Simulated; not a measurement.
# BFH2O2, SMILES OB(O)F: a rigid scan of one bond length

Program: the program's Python interface.

Notebook, run cell by cell (the value of a cell's last expression is shown):

```python
import dft
from ase import Atoms
import matplotlib.pyplot as plt
import numpy as np
```

```python
atoms = Atoms(["O", "B", "O", "F", "H", "H"], positions=[
    [-0.8926, 0.9008, -0.1265],
    [-0.1233, -0.2628, -0.0783],
    [1.2383, -0.1739, 0.3457],
    [-0.609, -1.5263, -0.4534],
    [-0.8043, 1.2869, -1.0733],
    [1.2329, -0.2887, 1.3395],
])
system = dft.Crystal.molecule_from_ase(atoms)
```

```python
symbols = [site.symbol for site in system.cartesian_sites]
start = np.array([site.position_ang for site in system.cartesian_sites])
axis = (start[3] - start[1]) / np.linalg.norm(start[3] - start[1])
moving = [3]
lengths, energies = [1.19, 1.29, 1.4, 1.55, 1.76, 2.11, 2.53, 3.09], []
for length in lengths:
    xyz = start.copy()
    xyz[moving] += (length - np.linalg.norm(start[3] - start[1])) * axis
    point = dft.Crystal.molecule()
    for symbol, place in zip(symbols, xyz):
        point = point.atom(symbol, place.tolist())
    calc = point.calculation().basis(gaussian="6-31G*").functional("b3lyp")
    r = calc.run(threads=1).report
    energies.append(r["free_energy_ev"])
    print(f"r = {length:6.3f} A  E = {energies[-1]:.5f} eV  <S^2> = {abs(r['mean_field']['state']['spin_squared']):.3f}")

print("energy above the lowest point (eV):", [round(e - min(energies), 3) for e in energies])
plt.figure(figsize=(4.5, 3))
plt.plot(lengths, np.array(energies) - min(energies), "o-")
plt.xlabel("bond length (A)")
plt.ylabel("E - E(min) (eV)")
plt.tight_layout()
plt.savefig("scan.png", dpi=100)
```

    r =  1.190 A  E = -7522.37171 eV  <S^2> = 0.000
    r =  1.290 A  E = -7522.89242 eV  <S^2> = 0.000
    r =  1.400 A  E = -7522.82669 eV  <S^2> = 0.000
    r =  1.550 A  E = -7522.21817 eV  <S^2> = 0.000
    r =  1.760 A  E = -7521.03146 eV  <S^2> = 0.000
    r =  2.110 A  E = -7519.12311 eV  <S^2> = 0.000
    r =  2.530 A  E = -7517.38766 eV  <S^2> = 0.000
    r =  3.090 A  E = -7515.89836 eV  <S^2> = 0.000
    energy above the lowest point (eV): [0.521, 0.0, 0.066, 0.674, 1.861, 3.769, 5.505, 6.994]

Reading the output:
- Total energies depend on the basis set; only differences at equal settings carry meaning.
- The rest of the molecule is held rigid at a force-field or estimated start geometry, and the basis set is modest; single-reference methods fail as a bond breaks.
- b3lyp holds the VWN-RPA fit, as in Gaussian; the form of ORCA and Turbomole is b3lyp5.
- The orbitals are restricted, so S² is zero by construction.
- Toward dissociation an unrestricted state can lie under the restricted one, by tenths of an eV for polar bonds under a functional and by 1 to 2 eV or more for others.
- Wall time of the script: 7.6 s on 1 thread of Arm Neoverse V2, on a shared host, peak memory 0.21 GiB.
